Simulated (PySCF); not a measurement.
# [GeH3]− (SMILES [GeH3-]) at BCCD(T)/STO-3G

What is the energy change on altering one bond length of [GeH3]− at BCCD(T)/STO-3G? Input form: a Python script.

The calculation is run with PySCF 2.14.0.

7 further runs of the same task are left out: 7 set aside as unsound or not needed.

**1. The structure to begin with**

[GeH3]−: 4 atoms, total charge -1, spin state singlet. As SMILES, `[GeH3-]`. The shape comes from GFN2-xTB, which is rough for such elements, and wasn't checked as a minimum.

Bond lengths: Ge1–H2 1.750 Å, Ge1–H3 1.752 Å, Ge1–H4 1.758 Å. Angles: H2–Ge1–H3 89.2°, H2–Ge1–H4 89.5°, H3–Ge1–H4 89.4°.

**2. The energy at BCCD(T)/STO-3G**

File input.py:

```python
# [GeH3-]
from pyscf import gto, cc
from pyscf.cc.bccd import bccd_kernel_

system = gto.M(
    atom='''
Ge     0.886130    -0.519599    -1.024364
H      1.766970     0.291566     2.058365
H     -1.777968    -2.060916     0.193224
H     -0.875132     2.288950    -1.227245
''',
    max_memory=1860,
    verbose=3,
    unit='bohr',
    spin=0,
    basis='sto-3g',
    charge=-1,
)

mf = system.RHF()
mf.conv_tol = 1e-10
mf.kernel()
if not mf.converged:
    mf = mf.newton().run(mf.mo_coeff, mf.mo_occ)

mycc = cc.CCSD(mf, frozen=9).run()
mycc = bccd_kernel_(mycc, diis=True)
e_t = mycc.ccsd_t()
energy = mycc.e_tot + e_t
print(f'total energy: {energy:.8f} hartree')
```

The run is started by

```console
$ OMP_NUM_THREADS=1 python input.py
```

Log:

```text
converged SCF energy = -2053.23666037464
E(CCSD) = -2053.305987673704  E_corr = -0.06932729906803316
BCCD loop starts.

******** <class 'pyscf.cc.ccsd.CCSD'> ********
CC2 = 0
CCSD nocc = 9, nmo = 12
frozen orbitals 9
max_cycle = 50
direct = 0
conv_tol = 1e-07
conv_tol_normt = 1e-05
diis_space = 6
diis_start_cycle = 0
diis_start_energy_diff = 1e+09
Init E_corr(CCSD) = -0.0690584223363143
cycle = 1  E_corr(CCSD) = -0.0714473325187372  dE = -0.00238891018  norm(t1,t2) = 0.0289231
cycle = 2  E_corr(CCSD) = -0.0712582920121784  dE = 0.000189040507  norm(t1,t2) = 0.00605894
cycle = 3  E_corr(CCSD) = -0.0709592533550389  dE = 0.000299038657  norm(t1,t2) = 0.00252449
cycle = 4  E_corr(CCSD) = -0.0708425875356693  dE = 0.000116665819  norm(t1,t2) = 0.000657141
cycle = 5  E_corr(CCSD) = -0.0708450305292616  dE = -2.44299359e-06  norm(t1,t2) = 0.000128021
cycle = 6  E_corr(CCSD) = -0.0708471542828722  dE = -2.12375361e-06  norm(t1,t2) = 2.42223e-05
cycle = 7  E_corr(CCSD) = -0.0708479788469612  dE = -8.24564089e-07  norm(t1,t2) = 9.99509e-06
cycle = 8  E_corr(CCSD) = -0.0708480942107973  dE = -1.15363836e-07  norm(t1,t2) = 3.67875e-06
cycle = 9  E_corr(CCSD) = -0.0708480502918467  dE = 4.39189506e-08  norm(t1,t2) = 1.02059e-06
CCSD converged
E(CCSD) = -2053.305931923602  E_corr = -0.07084805029184667
BCC iter:    0  E:   -2053.305931923602  dE:    5.575e-05  |t1|:    4.062e-03

******** <class 'pyscf.cc.ccsd.CCSD'> ********
CC2 = 0
CCSD nocc = 9, nmo = 12
frozen orbitals 9
max_cycle = 50
direct = 0
conv_tol = 1e-07
conv_tol_normt = 1e-05
diis_space = 6
diis_start_cycle = 0
diis_start_energy_diff = 1e+09
Init E_corr(CCSD) = -0.0707198111298984
cycle = 1  E_corr(CCSD) = -0.0705261510559449  dE = 0.000193660074  norm(t1,t2) = 0.00374223
cycle = 2  E_corr(CCSD) = -0.0705498177565559  dE = -2.36667006e-05  norm(t1,t2) = 0.000564513
cycle = 3  E_corr(CCSD) = -0.070578390444123  dE = -2.85726876e-05  norm(t1,t2) = 0.000171395
cycle = 4  E_corr(CCSD) = -0.0705877831327296  dE = -9.39268861e-06  norm(t1,t2) = 3.38854e-05
cycle = 5  E_corr(CCSD) = -0.0705890917685725  dE = -1.30863584e-06  norm(t1,t2) = 7.78898e-06
cycle = 6  E_corr(CCSD) = -0.0705892608303105  dE = -1.69061738e-07  norm(t1,t2) = 3.02483e-06
cycle = 7  E_corr(CCSD) = -0.0705892621806661  dE = -1.35035562e-09  norm(t1,t2) = 4.47563e-07
CCSD converged
E(CCSD) = -2053.305941767348  E_corr = -0.07058926218066611
BCC iter:    1  E:   -2053.305941767348  dE:   -9.844e-06  |t1|:    3.284e-04

******** <class 'pyscf.cc.ccsd.CCSD'> ********
CC2 = 0
CCSD nocc = 9, nmo = 12
frozen orbitals 9
max_cycle = 50
direct = 0
conv_tol = 1e-07
conv_tol_normt = 1e-05
diis_space = 6
diis_start_cycle = 0
diis_start_energy_diff = 1e+09
Init E_corr(CCSD) = -0.0705970813511876
cycle = 1  E_corr(CCSD) = -0.0706122657363279  dE = -1.51843851e-05  norm(t1,t2) = 0.000279923
cycle = 2  E_corr(CCSD) = -0.0706105049273306  dE = 1.760809e-06  norm(t1,t2) = 4.24327e-05
cycle = 3  E_corr(CCSD) = -0.0706083399004041  dE = 2.16502693e-06  norm(t1,t2) = 1.27456e-05
cycle = 4  E_corr(CCSD) = -0.0706076208931507  dE = 7.19007253e-07  norm(t1,t2) = 2.62803e-06
cycle = 5  E_corr(CCSD) = -0.0706075012565976  dE = 1.19636553e-07  norm(t1,t2) = 6.69297e-07
cycle = 6  E_corr(CCSD) = -0.0706074884108375  dE = 1.28457601e-08  norm(t1,t2) = 2.62635e-07
CCSD converged
E(CCSD) = -2053.305941014583  E_corr = -0.07060748841083747
BCC iter:    2  E:   -2053.305941014583  dE:    7.528e-07  |t1|:    5.972e-07
CCSD(T) correction = -0.000261981901577544
total energy: -2053.30620300 hartree
```

Wall time 0.78 s (1 thread of Arm Neoverse V2, shared host); peak memory 0.12 GiB.

**3. The distorted shape**

File job.py:

```python
from pyscf import gto, cc
from pyscf.cc.bccd import bccd_kernel_

system = gto.Mole()
system.atom = [
    ('Ge', (0.934904, -1.018029, -0.488393)),
    ('H', (1.401024, -0.588779, 1.142917)),
    ('H', (-0.474876, -1.833659, 0.155927)),
    ('H', (-0.463100, 1.211260, -0.649430)),
]
system.basis = 'sto-3g'
system.charge = -1
system.max_memory = 1860
system.verbose = 3
system.build()

myscf = system.RHF()
myscf.conv_tol = 1e-10
myscf.kernel()
if not myscf.converged:
    myscf = myscf.newton().run(myscf.mo_coeff, myscf.mo_occ)

mycc = cc.CCSD(myscf, frozen=9).run()
mycc = bccd_kernel_(mycc, diis=True)
e_t = mycc.ccsd_t()
e_final = mycc.e_tot + e_t
print('E = %.10f Eh' % e_final)
```

The run is started by

```console
$ OMP_NUM_THREADS=1 python job.py
```

Log:

```text
converged SCF energy = -2053.09256588223
E(CCSD) = -2053.196452059885  E_corr = -0.1038861776578085
BCCD loop starts.

******** <class 'pyscf.cc.ccsd.CCSD'> ********
CC2 = 0
CCSD nocc = 9, nmo = 12
frozen orbitals 9
max_cycle = 50
direct = 0
conv_tol = 1e-07
conv_tol_normt = 1e-05
diis_space = 6
diis_start_cycle = 0
diis_start_energy_diff = 1e+09
Init E_corr(CCSD) = -0.0907954358174073
cycle = 1  E_corr(CCSD) = -0.143406652331392  dE = -0.0526112165  norm(t1,t2) = 0.238934
cycle = 2  E_corr(CCSD) = -0.123433626119625  dE = 0.0199730262  norm(t1,t2) = 0.0875582
cycle = 3  E_corr(CCSD) = -0.128771430588291  dE = -0.00533780447  norm(t1,t2) = 0.0399936
cycle = 4  E_corr(CCSD) = -0.127669502615363  dE = 0.00110192797  norm(t1,t2) = 0.00773551
cycle = 5  E_corr(CCSD) = -0.127385573441625  dE = 0.000283929174  norm(t1,t2) = 0.00170826
cycle = 6  E_corr(CCSD) = -0.127278567965961  dE = 0.000107005476  norm(t1,t2) = 0.000592536
cycle = 7  E_corr(CCSD) = -0.12731375448902  dE = -3.51865231e-05  norm(t1,t2) = 0.000227749
cycle = 8  E_corr(CCSD) = -0.127308014458383  dE = 5.74003064e-06  norm(t1,t2) = 8.29458e-05
cycle = 9  E_corr(CCSD) = -0.127307376770495  dE = 6.37687888e-07  norm(t1,t2) = 2.59319e-05
cycle = 10  E_corr(CCSD) = -0.127307663086272  dE = -2.86315777e-07  norm(t1,t2) = 8.10177e-06
cycle = 11  E_corr(CCSD) = -0.127307328796854  dE = 3.34289418e-07  norm(t1,t2) = 3.87109e-06
cycle = 12  E_corr(CCSD) = -0.127307414872547  dE = -8.60756927e-08  norm(t1,t2) = 1.63159e-06
CCSD converged
E(CCSD) = -2053.196142976491  E_corr = -0.1273074148725465
BCC iter:    0  E:   -2053.196142976491  dE:    3.091e-04  |t1|:    5.499e-02

******** <class 'pyscf.cc.ccsd.CCSD'> ********
CC2 = 0
CCSD nocc = 9, nmo = 12
frozen orbitals 9
max_cycle = 50
direct = 0
conv_tol = 1e-07
conv_tol_normt = 1e-05
diis_space = 6
diis_start_cycle = 0
diis_start_energy_diff = 1e+09
Init E_corr(CCSD) = -0.122084647387375
cycle = 1  E_corr(CCSD) = -0.11170616459371  dE = 0.0103784828  norm(t1,t2) = 0.0652338
cycle = 2  E_corr(CCSD) = -0.116970849645389  dE = -0.00526468505  norm(t1,t2) = 0.0248348
cycle = 3  E_corr(CCSD) = -0.11595417257767  dE = 0.00101667707  norm(t1,t2) = 0.0102963
cycle = 4  E_corr(CCSD) = -0.116607315920355  dE = -0.000653143343  norm(t1,t2) = 0.00301817
cycle = 5  E_corr(CCSD) = -0.116611677449797  dE = -4.36152944e-06  norm(t1,t2) = 0.000266443
cycle = 6  E_corr(CCSD) = -0.116611506778242  dE = 1.70671555e-07  norm(t1,t2) = 0.000115029
cycle = 7  E_corr(CCSD) = -0.116613570588117  dE = -2.06380987e-06  norm(t1,t2) = 5.39037e-05
cycle = 8  E_corr(CCSD) = -0.116613717400399  dE = -1.46812283e-07  norm(t1,t2) = 2.28325e-05
cycle = 9  E_corr(CCSD) = -0.116614542792599  dE = -8.253922e-07  norm(t1,t2) = 7.59764e-06
cycle = 10  E_corr(CCSD) = -0.116615052955747  dE = -5.10163147e-07  norm(t1,t2) = 2.48186e-06
cycle = 11  E_corr(CCSD) = -0.116615011922889  dE = 4.10328579e-08  norm(t1,t2) = 7.78252e-07
CCSD converged
E(CCSD) = -2053.19624942598  E_corr = -0.1166150119228887
BCC iter:    1  E:   -2053.196249425980  dE:   -1.064e-04  |t1|:    1.266e-03

******** <class 'pyscf.cc.ccsd.CCSD'> ********
CC2 = 0
CCSD nocc = 9, nmo = 12
frozen orbitals 9
max_cycle = 50
direct = 0
conv_tol = 1e-07
conv_tol_normt = 1e-05
diis_space = 6
diis_start_cycle = 0
diis_start_energy_diff = 1e+09
Init E_corr(CCSD) = -0.116670112610175
cycle = 1  E_corr(CCSD) = -0.116888272093306  dE = -0.000218159483  norm(t1,t2) = 0.00139662
cycle = 2  E_corr(CCSD) = -0.116780330979237  dE = 0.000107941114  norm(t1,t2) = 0.000515866
cycle = 3  E_corr(CCSD) = -0.116802383725865  dE = -2.20527466e-05  norm(t1,t2) = 0.000218842
cycle = 4  E_corr(CCSD) = -0.116791631705924  dE = 1.07520199e-05  norm(t1,t2) = 5.83497e-05
cycle = 5  E_corr(CCSD) = -0.116790053285305  dE = 1.57842062e-06  norm(t1,t2) = 1.09836e-05
cycle = 6  E_corr(CCSD) = -0.11679003935263  dE = 1.39326752e-08  norm(t1,t2) = 3.05603e-06
CCSD converged
E(CCSD) = -2053.196243992602  E_corr = -0.1167900393526298
BCC iter:    2  E:   -2053.196243992602  dE:    5.433e-06  |t1|:    4.030e-05

******** <class 'pyscf.cc.ccsd.CCSD'> ********
CC2 = 0
CCSD nocc = 9, nmo = 12
frozen orbitals 9
max_cycle = 50
direct = 0
conv_tol = 1e-07
conv_tol_normt = 1e-05
diis_space = 6
diis_start_cycle = 0
diis_start_energy_diff = 1e+09
Init E_corr(CCSD) = -0.116789123232924
cycle = 1  E_corr(CCSD) = -0.116786330806807  dE = 2.79242612e-06  norm(t1,t2) = 3.73811e-05
cycle = 2  E_corr(CCSD) = -0.11678771507329  dE = -1.38426648e-06  norm(t1,t2) = 8.26056e-06
cycle = 3  E_corr(CCSD) = -0.116787469378588  dE = 2.45694702e-07  norm(t1,t2) = 3.1339e-06
cycle = 4  E_corr(CCSD) = -0.116787659858386  dE = -1.90479797e-07  norm(t1,t2) = 1.02931e-06
cycle = 5  E_corr(CCSD) = -0.116787694793195  dE = -3.49348093e-08  norm(t1,t2) = 2.93826e-07
CCSD converged
E(CCSD) = -2053.196244462886  E_corr = -0.1167876947931949
BCC iter:    3  E:   -2053.196244462886  dE:   -4.703e-07  |t1|:    3.387e-06
CCSD(T) correction = -0.000792786372563898
E = -2053.1970372493 Eh
```

Wall time 0.86 s (1 thread of Arm Neoverse V2, shared host); peak memory 0.12 GiB.

**4. Summary of results**

At BCCD(T)/STO-3G, 9 core orbitals frozen:

```
                                                          quantity           value
                                         first shape: total energy  -2053.30620 Eh
          first shape: correlation energy (9 core orbitals frozen)       -69.5 mEh
                                       first shape: (T) correction       -0.26 mEh
                                     distorted shape: total energy  -2053.19704 Eh
      distorted shape: correlation energy (9 core orbitals frozen)      -104.5 mEh
                                   distorted shape: (T) correction       -0.79 mEh
energy change with the Ge1–H4 bond stretched from 1.758 to 2.636 Å        2.971 eV
```

In words: With the Ge1–H4 bond stretched from 1.758 to 2.636 Å the energy rises by 2.97 eV (287 kJ/mol). The first shape isn't relaxed at this level, so the change isn't measured from a minimum. The minimal basis adds a large error of its own. The triples (first shape) make up 0.4 % of the correlation energy. The triples (distorted shape) make up 0.8 % of the correlation energy.
